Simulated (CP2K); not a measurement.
# ZrO2 (SMILES [O]=[Zr]=[O]) at PBE/TZV2P-MOLOPT-PBE-GTH (core potential)

What is the vertical singlet–triplet gap of ZrO2 at PBE/TZV2P-MOLOPT-PBE-GTH (core potential)? 

The results are computed with CP2K 2026.2.

## Step 1: The system as given

ZrO2: 3 atoms, total charge 0, spin state singlet. As SMILES, `[O]=[Zr]=[O]`. Geometry: relaxed at PBE0-D4/def2-TZVP.

Bond lengths: O1–Zr2 1.761 Å, Zr2–O3 1.761 Å. Angles: O1–Zr2–O3 107.9°.

## Step 2: A single-point energy at PBE/TZV2P-MOLOPT-PBE-GTH (core potential)

mol.inp

```
&GLOBAL
    PROJECT mol
    RUN_TYPE ENERGY
    PRINT_LEVEL MEDIUM
&END
&FORCE_EVAL
    METHOD Quickstep
    &DFT
        BASIS_SET_FILE_NAME BASIS_MOLOPT_UZH
        POTENTIAL_FILE_NAME POTENTIAL_UZH
        CHARGE 0
        MULTIPLICITY 1
        &QS
            METHOD GPW
            EPS_DEFAULT 1.0E-10
        &END
        &MGRID
            CUTOFF 400
            REL_CUTOFF 50
            NGRIDS 4
        &END
        &POISSON
            PERIODIC NONE
            POISSON_SOLVER MULTIPOLE
        &END
        &SCF
            SCF_GUESS ATOMIC
            EPS_SCF 1.0E-06
            MAX_SCF 80
            ADDED_MOS 5
            &DIAGONALIZATION
                ALGORITHM STANDARD
            &END
            &MIXING
                METHOD BROYDEN_MIXING
                ALPHA 0.2
                NBUFFER 4
            &END
        &END
        &XC
            &XC_FUNCTIONAL PBE
            &END
        &END
        &PRINT
            &MOMENTS
                PERIODIC F
                REFERENCE COM
                MAX_MOMENT 1
            &END
            &MO ON
                ENERGIES T
                OCCUPATION_NUMBERS T
                NDIGITS 6
                &EACH
                    QS_SCF 0
                &END
                ADD_LAST NUMERIC
            &END
            &HIRSHFELD OFF
            &END
        &END
    &END
    &SUBSYS
        &CELL
            ABC [angstrom] 8.7 9 8.1
            PERIODIC NONE
        &END
        &COORD
            O      5.178750     5.511650     4.614250
            Zr     4.872750     3.777450     4.577650
            O      3.521250     3.488350     3.485750
        &END
        &KIND O
            BASIS_SET TZV2P-MOLOPT-PBE-GTH-q6
            POTENTIAL GTH-PBE-q6
        &END
        &KIND Zr
            BASIS_SET TZV2P-MOLOPT-PBE-GTH-q12
            POTENTIAL GTH-PBE-q12
        &END
    &END
&END
```

Run with:

```bash
$ OMP_NUM_THREADS=1 cp2k.psmp mol.inp > mol.out
```

The log of the run:

```text
CP2K| version string:                                       CP2K version 2026.2
 CP2K| Input file name                                                   mol.inp

 GLOBAL| Basis set file name                                    BASIS_MOLOPT_UZH
 GLOBAL| Potential file name                                       POTENTIAL_UZH
 GLOBAL| Coordinate file name                                      __STD_INPUT__
 GLOBAL| Method name                                                        CP2K
 GLOBAL| Project name                                                        mol
 GLOBAL| Run type                                                         ENERGY
 GLOBAL| FFT library                                                       FFTW3
 GLOBAL| Diagonalization library                                       ScaLAPACK
 GLOBAL| Global print level                                               MEDIUM
 GLOBAL| Total number of message passing processes                             1
 GLOBAL| Number of threads for this process                                    1
 GLOBAL| CPU model name                                                  UNKNOWN

 CELL| Volume [angstrom^3]:                                           634.230000
 CELL| Vector a [angstrom]:       8.700     0.000     0.000   |a| =     8.700000
 CELL| Vector b [angstrom]:       0.000     9.000     0.000   |b| =     9.000000
 CELL| Vector c [angstrom]:       0.000     0.000     8.100   |c| =     8.100000
 CELL| Angle (b,c), alpha [degree]:                                    90.000000
 CELL| Angle (a,c), beta  [degree]:                                    90.000000
 CELL| Angle (a,b), gamma [degree]:                                    90.000000
 CELL| Numerically orthorhombic:                                             YES
 CELL| Periodicity                                                          NONE

 GENERATE|  Preliminary Number of Bonds generated:                             0
 GENERATE|  Achieved consistency in connectivity generation.

 PW_GRID| Information for grid number                                          1
 PW_GRID| Cutoff [a.u.]                                                     39.3
 PW_GRID| spherical cutoff:                                                   NO
 PW_GRID|   Bounds   1              0      49                Points:          50
 PW_GRID|   Bounds   2              0      49                Points:          50
 PW_GRID|   Bounds   3              0      49                Points:          50
 PW_GRID| Volume element (a.u.^3)  0.3424E-01     Volume (a.u.^3)      4279.9962
 PW_GRID| Grid span                                                    HALFSPACE

 DFT| Spin restricted Kohn-Sham (RKS) calculation                            RKS
 DFT| Multiplicity                                                             1
 DFT| Number of spin states                                                    1
 DFT| Charge                                                                   0
 DFT| Self-interaction correction (SIC)                                       NO
 DFT| Cutoffs: density                                              1.000000E-10
 DFT|          gradient                                             1.000000E-10
 DFT|          tau                                                  1.000000E-10
 DFT|          cutoff_smoothing_range                               0.000000E+00
 DFT| XC density smoothing                                                  NONE
 DFT| XC derivatives                                                          PW

 FUNCTIONAL| PBE:

 QS| Method:                                                                 GPW
 QS| Density plane wave grid type                        NON-SPHERICAL FULLSPACE
 QS| Number of grid levels:                                                    4
 QS| Density cutoff [a.u.]:                                                200.0
 QS| Multi grid cutoff [a.u.]: 1) grid level                               200.0
 QS|                           2) grid level                                66.7
 QS|                           3) grid level                                22.2
 QS|                           4) grid level                                 7.4
 QS| Grid level progression factor:                                          3.0
 QS| Relative density cutoff [a.u.]:                                        25.0
 QS| Interaction thresholds: eps_pgf_orb:                                1.0E-05
 QS|                         eps_filter_matrix:                          0.0E+00
 QS|                         eps_core_charge:                            1.0E-12
 QS|                         eps_rho_gspace:                             1.0E-10
 QS|                         eps_rho_rspace:                             1.0E-10
 QS|                         eps_gvg_rspace:                             1.0E-05
 QS|                         eps_ppl:                                    1.0E-02
 QS|                         eps_ppnl:                                   1.0E-07

 ATOMIC KIND INFORMATION

  1. Atomic kind: O                                     Number of atoms:       2

     Orbital Basis Set                                   TZV2P-MOLOPT-PBE-GTH-q6

       Number of orbital shell sets:                                           1
       Number of orbital shells:                                               9
       Number of primitive Cartesian functions:                                5
[... 108 lines left out ...]
  Step     Update method      Time    Convergence         Total energy    Change
[... 1 line left out ...]
  Decoupling Energy:                                               0.0013747605
[... 1 line left out ...]
  Decoupling Energy:                                               0.0022529360
[... 1 line left out ...]
  Decoupling Energy:                                               0.0031973873
[... 1 line left out ...]
  Decoupling Energy:                                               0.0034554928
[... 1 line left out ...]
  Decoupling Energy:                                               0.0045177459
[... 1 line left out ...]
  Decoupling Energy:                                               0.0047318458
[... 1 line left out ...]
  Decoupling Energy:                                               0.0053064316
[... 1 line left out ...]
  Decoupling Energy:                                               0.0053432383
[... 1 line left out ...]
  Decoupling Energy:                                               0.0055250602
[... 1 line left out ...]
  Decoupling Energy:                                               0.0055376372
[... 1 line left out ...]
  Decoupling Energy:                                               0.0055461594
[... 1 line left out ...]
  Decoupling Energy:                                               0.0055572926
[... 1 line left out ...]
  Decoupling Energy:                                               0.0055671779
[... 1 line left out ...]
  Decoupling Energy:                                               0.0055601232
[... 1 line left out ...]
  Decoupling Energy:                                               0.0055559273
[... 1 line left out ...]
  Decoupling Energy:                                               0.0055542404
[... 1 line left out ...]
  Decoupling Energy:                                               0.0055545195
[... 1 line left out ...]
  Decoupling Energy:                                               0.0055554423
[... 1 line left out ...]
  Decoupling Energy:                                               0.0055555387
[... 1 line left out ...]
  Decoupling Energy:                                               0.0055556513
[... 1 line left out ...]
  Decoupling Energy:                                               0.0055561894
[... 1 line left out ...]
  Decoupling Energy:                                               0.0055562663
[... 1 line left out ...]
  Decoupling Energy:                                               0.0055562202
[... 1 line left out ...]
  Decoupling Energy:                                               0.0055561605
[... 1 line left out ...]
  Decoupling Energy:                                               0.0055561392
[... 1 line left out ...]
  Decoupling Energy:                                               0.0055561362
[... 1 line left out ...]
  Decoupling Energy:                                               0.0055561206
[... 1 line left out ...]
  Decoupling Energy:                                               0.0055561176
[... 2 lines left out ...]
  *** SCF run converged in    28 steps ***

  Electronic density on regular grids:        -23.9999999994        0.0000000006
  Core density on regular grids:               23.9999999989       -0.0000000011
  Total charge density on r-space grids:       -0.0000000005
  Total charge density g-space grids:          -0.0000000005

  Overlap energy of the core charge distribution:               0.00000002285257
  Self energy of the core charge distribution:               -168.25359430289052
  Core Hamiltonian energy:                                     42.82074841375432
  Hartree energy:                                              59.66629674648121
  Exchange-correlation energy:                                -12.93131685787595

  Total energy:                                               -78.69786597767839

 MO| EIGENVALUES AND OCCUPATION NUMBERS
 MO|
 MO|  Index      Eigenvalue [a.u.]        Eigenvalue [eV]             Occupation
 MO|      1              -1.937527             -52.722784               2.000000
 MO|      2              -1.163018             -31.647336               2.000000
 MO|      3              -1.153237             -31.381172               2.000000
[... 13 lines of this table left out ...]
 MO|     17               0.000774               0.021069               0.000000
 MO| Sum:                                                              24.000000
 MO| E(Fermi):           -0.194277 a.u.         -5.286535 eV
 MO| Band gap:            0.071072 a.u.          1.933970 eV

 !-----------------------------------------------------------------------------!
                     Mulliken Population Analysis

 #  Atom  Element  Kind  Atomic population                           Net charge
       1     O        1          6.609076                             -0.609076
       2     Zr       2         10.783047                              1.216953
       3     O        1          6.607877                             -0.607877
 # Total charge                             24.000000                  0.000000

 !-----------------------------------------------------------------------------!

 ELECTRIC/MAGNETIC MOMENTS
  Reference Point [Bohr]              8.95163457      7.49292203      8.39157182
  Charges
    Electronic=    -24.00000000    Core=    24.00000000    Total=     0.00000000
  Dipoles are based on the traditional operator.
  Dipole moment [Debye]
    X=  0.3675317E+01 Y= -0.5101293E+01 Z=  0.3743883E+01  Total=      7.3176362

 ENERGY| Total FORCE_EVAL ( QS ) energy [hartree]            -78.697865977678390

 MEMORY| Estimated peak process memory [MiB]                                 854

 -------------------------------------------------------------------------------
 ----                             MULTIGRID INFO                            ----
 -------------------------------------------------------------------------------
 count for grid        1:          37999          cutoff [a.u.]          200.00
 count for grid        2:          14455          cutoff [a.u.]           66.67
 count for grid        3:          10588          cutoff [a.u.]           22.22
 count for grid        4:           4220          cutoff [a.u.]            7.41
 total gridlevel count  :          67262

 -------------------------------------------------------------------------------
 -                                                                             -
 -                                T I M I N G                                  -
 -                                                                             -
 -------------------------------------------------------------------------------
 SUBROUTINE                       CALLS  ASD         SELF TIME        TOTAL TIME
                                MAXIMUM       AVERAGE  MAXIMUM  AVERAGE  MAXIMUM
 CP2K                                 1  1.0    0.067    0.067   24.284   24.284
 qs_energies                          1  2.0    0.000    0.000   23.895   23.895
 scf_env_do_scf                       1  3.0    0.000    0.000   23.544   23.544
 scf_env_do_scf_inner_loop           28  4.0    0.002    0.002   23.544   23.544
 qs_ks_update_qs_env                 28  5.0    0.000    0.000   18.666   18.666
 rebuild_ks_matrix                   28  6.0    0.000    0.000   18.665   18.665
 qs_ks_build_kohn_sham_matrix        28  7.0    0.003    0.003   18.665   18.665
 qs_vxc_create                       28  8.0    0.000    0.000   15.087   15.087
 xc_vxc_pw_create                    28  9.0    0.166    0.166   15.087   15.087
 fft_wrap_pw1pw2                    509 10.1    0.008    0.008   11.059   11.059
 fft_wrap_pw1pw2_200                338 11.4    0.066    0.066   10.728   10.728
 xc_rho_set_and_dset_create          28 10.0    0.115    0.115   10.475   10.475
 xc_functional_eval                  28 11.0    0.000    0.000    7.808    7.808
 pbe_lda_eval                        28 12.0    7.808    7.808    7.808    7.808
 fft3d_s                            510 12.1    7.127    7.127    7.137    7.137
 -------------------------------------------------------------------------------

 -------------------------------------------------------------------------------
```

It took 25 s on 1 thread of Arm Neoverse V1, shared host; peak memory 0.83 GiB.

(Continued in part 2 of 2.)
